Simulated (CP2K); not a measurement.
**CH4NPSi (SMILES N#C[SiH2]P): GFN2-xTB**

Aim: the vertical ionisation energy of CH4NPSi at GFN2-xTB, from 2 runs. The job is set up through an ASE script.

Program for the calculation: CP2K 2026.2.

1 further run of the same task is left out (it didn't finish).

## 1. Starting point

CH4NPSi has 8 atoms, charge 0, and is taken as a singlet. SMILES: `N#C[SiH2]P`. Geometry: relaxed at GFN2-xTB. This is one conformer, not always the lowest.

Bond lengths: N1–C2 1.145 Å, C2–Si3 1.868 Å, Si3–P4 2.237 Å, Si3–H5 1.466 Å, Si3–H6 1.464 Å, P4–H7 1.386 Å, P4–H8 1.386 Å. Angles: N1–C2–Si3 179.5°, C2–Si3–P4 106.4°, C2–Si3–H5 105.2°, C2–Si3–H6 107.1°, P4–Si3–H5 116.4°, P4–Si3–H6 109.0°, Si3–P4–H7 95.7°, Si3–P4–H8 94.4°, H5–Si3–H6 112.1°, H7–P4–H8 92.6°.

## 2. Energy and gradient at GFN2-xTB

molecule.xyz

```xyz
8

N      2.006130    -0.546540     2.068230
C      1.279400    -0.088120     1.311780
Si     0.107160     0.662050     0.066090
P     -1.392610    -0.924070    -0.423960
H      0.958600     1.115910    -1.037640
H     -0.573830     1.774720     0.729860
H     -0.522120    -1.714640    -1.157110
H     -1.862730    -0.279300    -1.557250
```

cp2k_ase.py

```python
import numpy as np
from ase.io import read
from ase.calculators.cp2k import CP2K

atoms = read("molecule.xyz")
atoms.set_cell([13.9, 13.5, 13.6])
atoms.center()
cp2k_input = """
&FORCE_EVAL
 METHOD QUICKSTEP
 &DFT
  ! Quickstep
  &QS
   METHOD XTB
   EPS_DEFAULT 1.0E-10
   &XTB
    GFN_TYPE TBLITE
    &TBLITE
     METHOD GFN2
    &END TBLITE
    CHECK_ATOMIC_CHARGES F
   &END XTB
  &END QS
  &POISSON
   PERIODIC NONE
   POISSON_SOLVER ANALYTIC
  &END POISSON
  &SCF
   SCF_GUESS ATOMIC
   EPS_SCF 1.0E-06
   MAX_SCF 150
   ADDED_MOS 4
   &DIAGONALIZATION
    ALGORITHM STANDARD
   &END DIAGONALIZATION
   &MIXING
    METHOD DIRECT_P_MIXING
    ALPHA 0.4
   &END MIXING
   &SMEAR ON
    METHOD FERMI_DIRAC
    ELECTRONIC_TEMPERATURE [K] 300
   &END SMEAR
  &END SCF
  ! extra output
  &PRINT
   &MOMENTS
    PERIODIC F
    REFERENCE COM
    MAX_MOMENT 1
   &END MOMENTS
   &MO ON
    ENERGIES T
    OCCUPATION_NUMBERS T
    NDIGITS 6
    &EACH
     QS_SCF 0
    &END EACH
    ADD_LAST NUMERIC
   &END MO
   &HIRSHFELD OFF
   &END HIRSHFELD
  &END PRINT
 &END DFT
 &SUBSYS
 &END SUBSYS
&END FORCE_EVAL
"""
calculator = CP2K(command="cp2k.psmp -s", label="molecule", inp=cp2k_input, basis_set=None, basis_set_file=None, potential_file=None, pseudo_potential=None, xc=None, cutoff=None, max_scf=None, charge=None, uks=False,
            force_eval_method=None, print_level="LOW", poisson_solver=None, stress_tensor=False)
atoms.calc = calculator
print("E / eV:", round(atoms.get_potential_energy(), 6))
forces = atoms.get_forces()
print(np.array2string(forces, precision=5, suppress_small=True))
print("largest force / (eV/A): %.4f" % np.linalg.norm(forces, axis=1).max())
```

Started as:

```console
$ OMP_NUM_THREADS=1 python cp2k_ase.py
```

The log of the run:

```text
E / eV: -307.159918
[[ 0.00874 -0.02171  0.0201 ]
 [-0.00887  0.02078 -0.02208]
 [-0.01397 -0.00291  0.00997]
 [-0.00403 -0.0061  -0.00031]
 [ 0.00889  0.00899 -0.01349]
 [ 0.00349  0.00224  0.00029]
 [ 0.00223  0.00063  0.00172]
 [ 0.00352 -0.00191  0.00381]]
largest force / (eV/A): 0.0316
```

molecule.out:

```text
CP2K| version string:                                       CP2K version 2026.2
 CP2K| Input file name                                              molecule.inp

 GLOBAL| Basis set file name                                           BASIS_SET
 GLOBAL| Potential file name                                           POTENTIAL
 GLOBAL| Coordinate file name                                      __STD_INPUT__
 GLOBAL| Method name                                                        CP2K
 GLOBAL| Project name                                                   molecule
 GLOBAL| Run type                                                   ENERGY_FORCE
 GLOBAL| FFT library                                                       FFTW3
 GLOBAL| Diagonalization library                                       ScaLAPACK
 GLOBAL| Global print level                                                  LOW
 GLOBAL| Total number of message passing processes                             1
 GLOBAL| Number of threads for this process                                    1
 GLOBAL| CPU model name            Intel(R) Xeon(R) Platinum 8375C CPU @ 2.90GHz

 GENERATE|  Preliminary Number of Bonds generated:                             0
 GENERATE|  Achieved consistency in connectivity generation.

 *** WARNING in qs_kind_types.F:2330 :: Information provided in the input ***
 *** file regarding BASIS for KIND <N> will be ignored!                   ***

 *** WARNING in qs_kind_types.F:2330 :: Information provided in the input ***
 *** file regarding BASIS for KIND <C> will be ignored!                   ***

 *** WARNING in qs_kind_types.F:2330 :: Information provided in the input ***
 *** file regarding BASIS for KIND <Si> will be ignored!                  ***

 *** WARNING in qs_kind_types.F:2330 :: Information provided in the input ***
 *** file regarding BASIS for KIND <P> will be ignored!                   ***

 *** WARNING in qs_kind_types.F:2330 :: Information provided in the input ***
 *** file regarding BASIS for KIND <H> will be ignored!                   ***

                  #####   #####        #     #   #     #       #
                 #     # #     #      #    ##### #     #   # #####  ####
                 #     # #           #       #   ###   #       #   #    #
                 #     #  #####     #        #   #  #  #   #   #   ######
                 #   # #       #   #         #   #   # #   #   #   #
                 #    #  #     #  #          #   #  #  # # #   #    #   #
                  #### #  #####  #           #   ###   ##  #   #     ###

                                   GFN2-xTB
                                 Version 0.0

 TOTAL NUMBERS AND MAXIMUM NUMBERS

  Total number of            - Atomic kinds:                                   5
                             - Atoms:                                          8
                             - Shell sets:                                    14
                             - Shells:                                        14
                             - Primitive Cartesian functions:                 50
                             - Cartesian basis functions:                     32
                             - Spherical basis functions:                     30

  Maximum angular momentum of the orbital basis functions:                     2

 SCF PARAMETERS         Density guess:                                    ATOMIC
                        --------------------------------------------------------
                        max_scf:                                             150
                        max_scf_history:                                       0
                        max_diis:                                              4
                        --------------------------------------------------------
                        eps_scf:                                        1.00E-06
                        eps_scf_history:                                0.00E+00
                        eps_diis:                                       1.00E-01
                        eps_eigval:                                     1.00E-05
                        --------------------------------------------------------
                        level_shift [a.u.]:                             0.000000
                        added MOs                                        19    0
                        --------------------------------------------------------
                        Mixing method:                           DIRECT_P_MIXING
                        --------------------------------------------------------
                        Smear method:                                FERMI_DIRAC
                        Electronic temperature [K]:                        300.0
                        Electronic temperature [a.u.]:                  9.50E-04
                        Accuracy threshold:                             1.00E-10
                        --------------------------------------------------------
                        No outer SCF

 Extrapolation method: initial_guess

 Number of electrons:                                                         22
 Number of occupied orbitals:                                                 11
 Number of molecular orbitals:                                                30

 Number of orbital functions:                                                 30
 Number of independent orbital functions:                                     30

 SCF WAVEFUNCTION OPTIMIZATION

  Step     Update method      Time    Convergence         Total energy    Change
  ------------------------------------------------------------------------------
     1 TBLite/Diag 0.40E+00    0.0     1.17478091        -5.3264566484 -5.33E+00
     2 TBLite/Diag 0.40E+00    0.0     1.73200531        -7.0223622735 -1.70E+00
     3 TBLite/Diag 0.40E+00    0.0     0.99678816       -10.4403334222 -3.42E+00
     4 TBLite/Diag 0.40E+00    0.0     0.34473170       -11.0805974616 -6.40E-01
     5 TBLite/Diag 0.40E+00    0.0     0.08166755       -11.1891639984 -1.09E-01
     6 TBLite/Diag 0.40E+00    0.0     0.02781961       -11.2204729371 -3.13E-02
     7 TBLite/Diag 0.40E+00    0.0     0.02670647       -11.2454577239 -2.50E-02
     8 TBLite/Diag 0.40E+00    0.0     0.07455191       -11.2820027079 -3.65E-02
     9 TBLite/Diag 0.40E+00    0.0     0.01464831       -11.2846235817 -2.62E-03
    10 TBLite/Diag 0.40E+00    0.0     0.02170806       -11.2872973353 -2.67E-03
    11 TBLite/Diag 0.40E+00    0.0     0.00594893       -11.2877762620 -4.79E-04
    12 TBLite/Diag 0.40E+00    0.0     0.00385969       -11.2879040969 -1.28E-04
    13 TBLite/Diag 0.40E+00    0.0     0.00046303       -11.2879086573 -4.56E-06
    14 TBLite/Diag 0.40E+00    0.0     0.00135047       -11.2879192625 -1.06E-05
    15 TBLite/Diag 0.40E+00    0.0     0.00017136       -11.2879195554 -2.93E-07
    16 TBLite/Diag 0.40E+00    0.0     0.00019815       -11.2879197609 -2.06E-07
    17 TBLite/Diag 0.40E+00    0.0     0.00006236       -11.2879197637 -2.79E-09
    18 TBLite/Diag 0.40E+00    0.0     0.00003338       -11.2879197661 -2.46E-09
    19 TBLite/Diag 0.40E+00    0.0     0.00000636       -11.2879197663 -1.30E-10
    20 TBLite/Diag 0.40E+00    0.0     0.00000562       -11.2879197664 -1.23E-10
    21 TBLite/Diag 0.40E+00    0.0     0.00000171       -11.2879197664 -4.66E-12
    22 TBLite/Diag 0.40E+00    0.0     0.00000024       -11.2879197664 -3.07E-13

  *** SCF run converged in    22 steps ***

  Core Hamiltonian energy:                                    -11.48409065304033
  Repulsive potential energy:                                   0.16238616044075
  Electrostatic energy:                                         0.03882758213212
  Self-consistent dispersion energy:                           -0.00504651767852
  Non-self consistent dispersion energy:                        0.00000366174721
  Correction for halogen bonding:                               0.00000000000000
  Electronic entropic energy:                                  -0.00000000000000
  Fermi energy:                                                -0.29398840057209

  Total energy:                                               -11.28791976639876
  Total energy (extrapolated to T->0):                        -11.28791976639876

 TB_DIPOLE| Dipole type                                             non-periodic
 TB_DIPOLE| Ref. Point [Bohr]      13.02620390      12.32059886      13.01208659
 TB_DIPOLE| Moment [a.u.]          -0.16800067       0.72915358      -0.62991082
 TB_DIPOLE| Moment [Debye]         -0.42701507       1.85332337      -1.60107346
 TB_DIPOLE| Derivative [a.u.]       0.00000000       0.00000000       0.00000000

 MO| EIGENVALUES AND OCCUPATION NUMBERS
 MO|
 MO|  Index      Eigenvalue [a.u.]        Eigenvalue [eV]             Occupation
 MO|      1              -0.762074             -20.737086               2.000000
 MO|      2              -0.654179             -17.801119               2.000000
 MO|      3              -0.643903             -17.521481               2.000000
 MO|      4              -0.505370             -13.751805               2.000000
 MO|      5              -0.492941             -13.413620               2.000000
 MO|      6              -0.490876             -13.357422               2.000000
 MO|      7              -0.481347             -13.098112               2.000000
 MO|      8              -0.464886             -12.650200               2.000000
 MO|      9              -0.449420             -12.229335               2.000000
 MO|     10              -0.420630             -11.445933               2.000000
 MO|     11              -0.402125             -10.942369               2.000000
 MO|     12              -0.261039              -7.103230               0.000000
 MO|     13              -0.257534              -7.007849               0.000000
 MO|     14              -0.228242              -6.210771               0.000000
 MO|     15              -0.208151              -5.664070               0.000000
 MO|     16              -0.200489              -5.455572               0.000000
 MO|     17              -0.161143              -4.384924               0.000000
 MO|     18              -0.139819              -3.804679               0.000000
 MO|     19              -0.059602              -1.621844               0.000000
 MO|     20              -0.047576              -1.294620               0.000000
 MO|     21              -0.031728              -0.863366               0.000000
 MO|     22               0.052229               1.421236               0.000000
 MO|     23               0.072817               1.981461               0.000000
 MO|     24               0.206431               5.617272               0.000000
 MO|     25               0.443275              12.062131               0.000000
 MO|     26               0.636185              17.311482               0.000000
 MO|     27               0.726381              19.765846               0.000000
 MO|     28               0.906774              24.674577               0.000000
 MO|     29               0.950796              25.872484               0.000000
 MO|     30               1.114262              30.320622               0.000000
 MO| Sum:                                                              22.000000
 MO| E(Fermi):           -0.293988 a.u.         -7.999831 eV
 MO| Band gap:            0.141086 a.u.          3.839139 eV

 ENERGY| Total FORCE_EVAL ( QS ) energy [hartree]            -11.287919766398758

 -------------------------------------------------------------------------------
 -                                                                             -
 -                                T I M I N G                                  -
 -                                                                             -
 -------------------------------------------------------------------------------
 SUBROUTINE                       CALLS  ASD         SELF TIME        TOTAL TIME
                                MAXIMUM       AVERAGE  MAXIMUM  AVERAGE  MAXIMUM
 CP2K                                 1  1.0    0.053    0.053    0.115    0.115
 qs_forces                            1  2.0    0.000    0.000    0.050    0.050
 qs_energies                          1  3.0    0.000    0.000    0.047    0.047
 scf_env_do_scf                       1  4.0    0.000    0.000    0.043    0.043
 scf_env_do_scf_inner_loop           22  5.0    0.004    0.004    0.043    0.043
 qs_scf_new_mos                      22  6.0    0.000    0.000    0.031    0.031
 cp_dbcsr_plus_fm_fm_t               24  7.9    0.000    0.000    0.016    0.016
 calculate_dm_sparse                 23  7.0    0.000    0.000    0.016    0.016
 dbcsr_multiply_generic              24  8.9    0.001    0.001    0.012    0.012
 copy_dbcsr_to_fm                    45  7.4    0.000    0.000    0.008    0.008
 read_input                           1  2.0    0.005    0.005    0.007    0.007
 make_m2s                            48  9.9    0.000    0.000    0.007    0.007
 dbcsr_complete_redistribute         93  9.2    0.003    0.003    0.007    0.007
 eigensolver                         23  7.0    0.001    0.001    0.006    0.006
 rebuild_ks_matrix                   23  6.9    0.000    0.000    0.006    0.006
 -------------------------------------------------------------------------------

 -------------------------------------------------------------------------------
```

Run time: 1.5 s. Hardware: 1 thread of Intel Xeon Platinum 8375C at 2.90GHz (Ice Lake), shared host; peak memory 0.19 GiB.

(Part 1 of 2 ends here.)
